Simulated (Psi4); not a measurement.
# ZrO2 (SMILES [O]=[Zr]=[O]) at PBE0/def2-TZVP (core potential)

What is the energy change on altering one bond length of ZrO2 at PBE0/def2-TZVP (core potential)? 

The results are computed with Psi4 1.11.

### 1 The structure to begin with

The species is ZrO2 (3 atoms), meant as a singlet with charge 0. SMILES: `[O]=[Zr]=[O]`. The shape is that of a PBE0-D4/def2-TZVP optimisation.

Bond lengths: O1–Zr2 1.761 Å, Zr2–O3 1.761 Å. Angles: O1–Zr2–O3 107.9°.

### 2 Energy and forces at PBE0/def2-TZVP (core potential)

Contents of o2zr.xyz:

```xyz
3
O2Zr
O      0.654500     1.252500     0.388400
Zr     0.348500    -0.481700     0.351800
O     -1.003000    -0.770800    -0.740100
```

Contents of o2zr.py:

```python
import psi4

psi4.set_memory('1600 MB')
psi4.set_num_threads(1)
psi4.core.set_output_file('psi4.out', False)

with open('o2zr.xyz') as f:
    atoms = ''.join(f.readlines()[2:])
molecule = psi4.geometry('0 1\n' + atoms + 'symmetry c1')

options = {'basis': 'def2-TZVP', 'puream': True, 'e_convergence': 1e-09, 'd_convergence': 1e-08, 'scf_type': 'pk', 'dft_radial_points': 99, 'dft_spherical_points': 590}
psi4.set_options(options)

e_tot, wfn = psi4.gradient('pbe0', molecule=molecule, return_wfn=True)
psi4.oeprop(wfn, 'WIBERG_LOWDIN_INDICES', 'MULLIKEN_CHARGES', 'LOWDIN_CHARGES', title='PBE0')
print('gradient / Eh bohr^-1')
print(e_tot.np.round(6))
print(f'energy = {wfn.energy():.10f} Eh')
for k, v in sorted(psi4.core.scalar_variables().items()):
    print(f'{k:45s} {v:18.10f}')
```

Command:

```sh
python o2zr.py
```

psi4.out:

```text
[...]
    !!!  WARNING: ECP capability is in beta. Please check occupations closely.  !!!
[...]
  Running in c1 symmetry.
[...]
  Nuclear repulsion =   69.572827701783453
[...]
  Multiplicity = 1
[...]
  Nalpha       = 14
  Nbeta        = 14
[...]
    Number of basis functions: 102
[...]
   @RKS iter   1:  -196.63074435624716   -1.93712e-03   1.38659e-02 ADIIS/DIIS
[...]
   @RKS iter  13:  -197.43861568806702   -1.15961e-11   4.75279e-09 DIIS
[...]
    Orbital Energies [Eh]
    ---------------------
    Doubly Occupied:
       1A    -19.141269     2A    -19.141266     3A     -2.128421
       4A     -1.289397     5A     -1.278480     6A     -1.262469
       7A     -0.842250     8A     -0.826628     9A     -0.331564
      10A     -0.317902    11A     -0.310953    12A     -0.293906
      13A     -0.277784    14A     -0.248344
[...]
  @RKS Final Energy:  -197.43861568806702
   => Energetics <=
    Nuclear Repulsion Energy =             69.5728277017834529
    One-Electron Energy =                -426.1845995966336886
    Two-Electron Energy =                 176.7067706994411083
    DFT Exchange-Correlation Energy =     -17.5336144926579038
    Empirical Dispersion Energy =           0.0000000000000000
    VV10 Nonlocal Energy =                  0.0000000000000000
    Total Energy =                       -197.4386156880670171
[...]
 Multipole Moments:
 ------------------------------------------------------------------------------------
     Multipole            Electronic (a.u.)      Nuclear  (a.u.)        Total (a.u.)
 ------------------------------------------------------------------------------------
 L = 1.  Multiply by 2.5417464519 to convert [e a0] to [Debye]
 Dipole X            :         14.3134203          -12.0894938            2.2239265
 Dipole Y            :        -14.0518765           11.8685603           -2.1833161
 Dipole Z            :          0.0000000            0.0000000            0.0000000
 Magnitude           :                                                    3.1165235
[...]
  -Total Gradient:
     Atom            X                  Y                   Z
    ------   -----------------  -----------------  -----------------
       1        0.000019356650    -0.000143007931    -0.000000001130
       2       -0.000163197950     0.000148706808     0.000000001715
       3        0.000153321003    -0.000015030434    -0.000000000585
[...]
  Mulliken Charges: (a.u.)
   Center  Symbol    Alpha    Beta     Spin     Total
       1     O     4.31296  4.31296  0.00000 -0.62591
       2    ZR     5.37409  5.37409  0.00000  1.25182
       3     O     4.31295  4.31295  0.00000 -0.62591
   Total alpha = 14.00000, Total beta = 14.00000, Total charge =  0.00000
  Lowdin Charges: (a.u.)
   Center  Symbol    Alpha    Beta     Spin     Total
       1     O     4.18662  4.18662  0.00000 -0.37324
       2    ZR     5.62676  5.62676  0.00000  0.74648
       3     O     4.18662  4.18662  0.00000 -0.37324
[...]
```

On the terminal:

```text
gradient / Eh bohr^-1
[[ 1.90e-05 -1.43e-04 -0.00e+00]
 [-1.63e-04  1.49e-04  0.00e+00]
 [ 1.53e-04 -1.50e-05 -0.00e+00]]
energy = -197.4386156881 Eh
CURRENT ENERGY                                   -197.4386156881
CURRENT REFERENCE ENERGY                         -197.4386156881
DD SOLVATION ENERGY                                 0.0000000000
DFT FUNCTIONAL TOTAL ENERGY                      -197.4386156881
DFT TOTAL ENERGY                                 -197.4386156881
DFT VV10 ENERGY                                     0.0000000000
DFT XC ENERGY                                     -17.5336144927
GRID ELECTRONS ALPHA                               13.9999986642
GRID ELECTRONS BETA                                13.9999986642
GRID ELECTRONS TOTAL                               27.9999973284
NUCLEAR REPULSION ENERGY                           69.5728277018
ONE-ELECTRON ENERGY                              -426.1845995966
PCM POLARIZATION ENERGY                             0.0000000000
PE ENERGY                                           0.0000000000
SCF ITERATION ENERGY                             -197.4386156881
SCF ITERATIONS                                     13.0000000000
SCF TOTAL ENERGY                                 -197.4386156881
TWO-ELECTRON ENERGY                               176.7067706994
XC GRID RADIAL POINTS                              99.0000000000
XC GRID SPHERICAL POINTS                          590.0000000000
XC GRID TOTAL POINTS                           169840.0000000000
```

Wall time 27 s (1 thread of Intel Xeon Platinum 8259CL at 2.50GHz (Skylake/Cascade Lake), shared host); peak memory 0.62 GiB.

### 3 The distorted shape

Contents of input.json:

```json
{
 "schema_name": "qcschema_input",
 "schema_version": 1,
 "molecule": {
  "schema_name": "qcschema_molecule",
  "schema_version": 2,
  "symbols": ["O", "Zr", "O"],
  "geometry": [1.32357174, 2.85850178, 0.74434611, 0.65856955, -0.91028107, 0.66480565, -1.8953953, -1.4566009, -1.3985863],
  "molecular_charge": 0,
  "molecular_multiplicity": 1,
  "fix_symmetry": "c1"
 },
 "driver": "gradient",
 "model": {
  "method": "pbe0",
  "basis": "def2-TZVP"
 },
 "keywords": {
  "reference": "rks",
  "puream": true,
  "e_convergence": 1e-09,
  "d_convergence": 1e-08,
  "scf_type": "pk",
  "dft_radial_points": 99,
  "dft_spherical_points": 590
 }
}
```

Command:

```sh
psi4 --qcschema input.json -n 1 --memory 1600MB
```

stdout:

```text
[...]
    !!!  WARNING: ECP capability is in beta. Please check occupations closely.  !!!
[...]
  Running in c1 symmetry.
[...]
  Nuclear repulsion =   64.966789149951680
[...]
  Multiplicity = 1
[...]
  Nalpha       = 14
  Nbeta        = 14
[...]
    Number of basis functions: 102
[...]
   @RKS iter   1:  -196.47484995873486   -7.80424e-03   1.42665e-02 DIIS/ADIIS
[...]
   @RKS iter  14:  -197.40183654202781   -4.05294e-11   8.65247e-09 DIIS
[...]
    Orbital Energies [Eh]
    ---------------------
    Doubly Occupied:
       1A    -19.172579     2A    -19.136064     3A     -2.162988
       4A     -1.316903     5A     -1.297677     6A     -1.286931
       7A     -0.862730     8A     -0.821470     9A     -0.331144
      10A     -0.329258    11A     -0.328793    12A     -0.267495
      13A     -0.254334    14A     -0.235502
[...]
  @RKS Final Energy:  -197.40183654202781
   => Energetics <=
    Nuclear Repulsion Energy =             64.9667891499516799
    One-Electron Energy =                -416.7437697519748099
    Two-Electron Energy =                 171.8023248743936904
    DFT Exchange-Correlation Energy =     -17.4271808143983726
    Empirical Dispersion Energy =           0.0000000000000000
    VV10 Nonlocal Energy =                  0.0000000000000000
    Total Energy =                       -197.4018365420278087
[...]
 Multipole Moments:
 ------------------------------------------------------------------------------------
     Multipole            Electronic (a.u.)      Nuclear  (a.u.)        Total (a.u.)
 ------------------------------------------------------------------------------------
 L = 1.  Multiply by 2.5417464519 to convert [e a0] to [Debye]
 Dipole X            :         13.7094722          -11.7726740            1.9367982
 Dipole Y            :        -16.8031337           14.0051964           -2.7979372
 Dipole Z            :         -0.0000000            0.0000000           -0.0000000
 Magnitude           :                                                    3.4028870
[...]
  -Total Gradient:
     Atom            X                  Y                   Z
    ------   -----------------  -----------------  -----------------
       1        0.014120166904     0.118637057269     0.000000001152
       2        0.007135621800    -0.119084237378     0.000000000777
       3       -0.021224141057     0.000438657340    -0.000000001929
[...]
```

The result, in JSON:

```text
{
 "driver": "gradient",
 "model": {
  "method": "pbe0",
  "basis": "def2-TZVP"
 },
 "success": true,
 "return_result": [0.01412016690352751, 0.11863705726916107, 1.1524482943557661e-09, 0.007135621799519848, -0.11908423737767047, 7.771220840618274e-10, -0.02122414105719861, 0.0004386573402204996, -1.9294553420241407e-09],
 "properties": {
  "calcinfo_nbasis": 102,
  "calcinfo_nmo": 102,
  "calcinfo_nalpha": 14,
  "calcinfo_nbeta": 14,
  "calcinfo_natom": 3,
  "nuclear_repulsion_energy": 64.96678914995168,
  "return_energy": -197.4018365420278,
  "return_gradient": [0.01412016690352751, 0.11863705726916107, 1.1524482943557661e-09, 0.007135621799519848, -0.11908423737767047, 7.771220840618274e-10, -0.02122414105719861, 0.0004386573402204996, -1.9294553420241407e-09],
  "scf_one_electron_energy": -416.7437697519748,
  "scf_two_electron_energy": 171.8023248743937,
  "scf_xc_energy": -17.427180814398373,
  "scf_dipole_moment": [1.936798221716547, -2.797937220630244, -1.1715865904786031e-08],
  "scf_total_energy": -197.4018365420278,
  "scf_total_gradient": [0.01412016690352751, 0.11863705726916107, 1.1524482943557661e-09, 0.007135621799519848, -0.11908423737767047, 7.771220840618274e-10, -0.02122414105719861, 0.0004386573402204996, -1.9294553420241407e-09],
  "scf_iterations": 14
 }
}
```

Wall time 36 s (1 thread of Intel Xeon Platinum 8259CL at 2.50GHz (Skylake/Cascade Lake), shared host); peak memory 0.62 GiB.

### 4 Summary of results

At PBE0/def2-TZVP (core potential):

```
                                                          quantity          value
                                         first shape: total energy  -197.43862 Eh
                                        first shape: dipole moment         7.92 D
                                          first shape: HOMO energy       -6.76 eV
                                          first shape: LUMO energy       -2.90 eV
                                        first shape: HOMO–LUMO gap        3.86 eV
                             first shape: largest force on an atom     0.011 eV/Å
                                     distorted shape: total energy  -197.40184 Eh
                                    distorted shape: dipole moment         8.65 D
                                      distorted shape: HOMO energy       -6.41 eV
                                      distorted shape: LUMO energy       -3.30 eV
                                    distorted shape: HOMO–LUMO gap        3.11 eV
                         distorted shape: largest force on an atom     6.144 eV/Å
energy change with the O1–Zr2 bond stretched from 1.761 to 2.026 Å       1.001 eV
```

**Reading.** With the O1–Zr2 bond stretched from 1.761 to 2.026 Å the energy rises by 1.00 eV (97 kJ/mol). Mulliken charges (first shape) run from -0.63 on O1 to +1.25 on Zr2; they depend strongly on the basis.
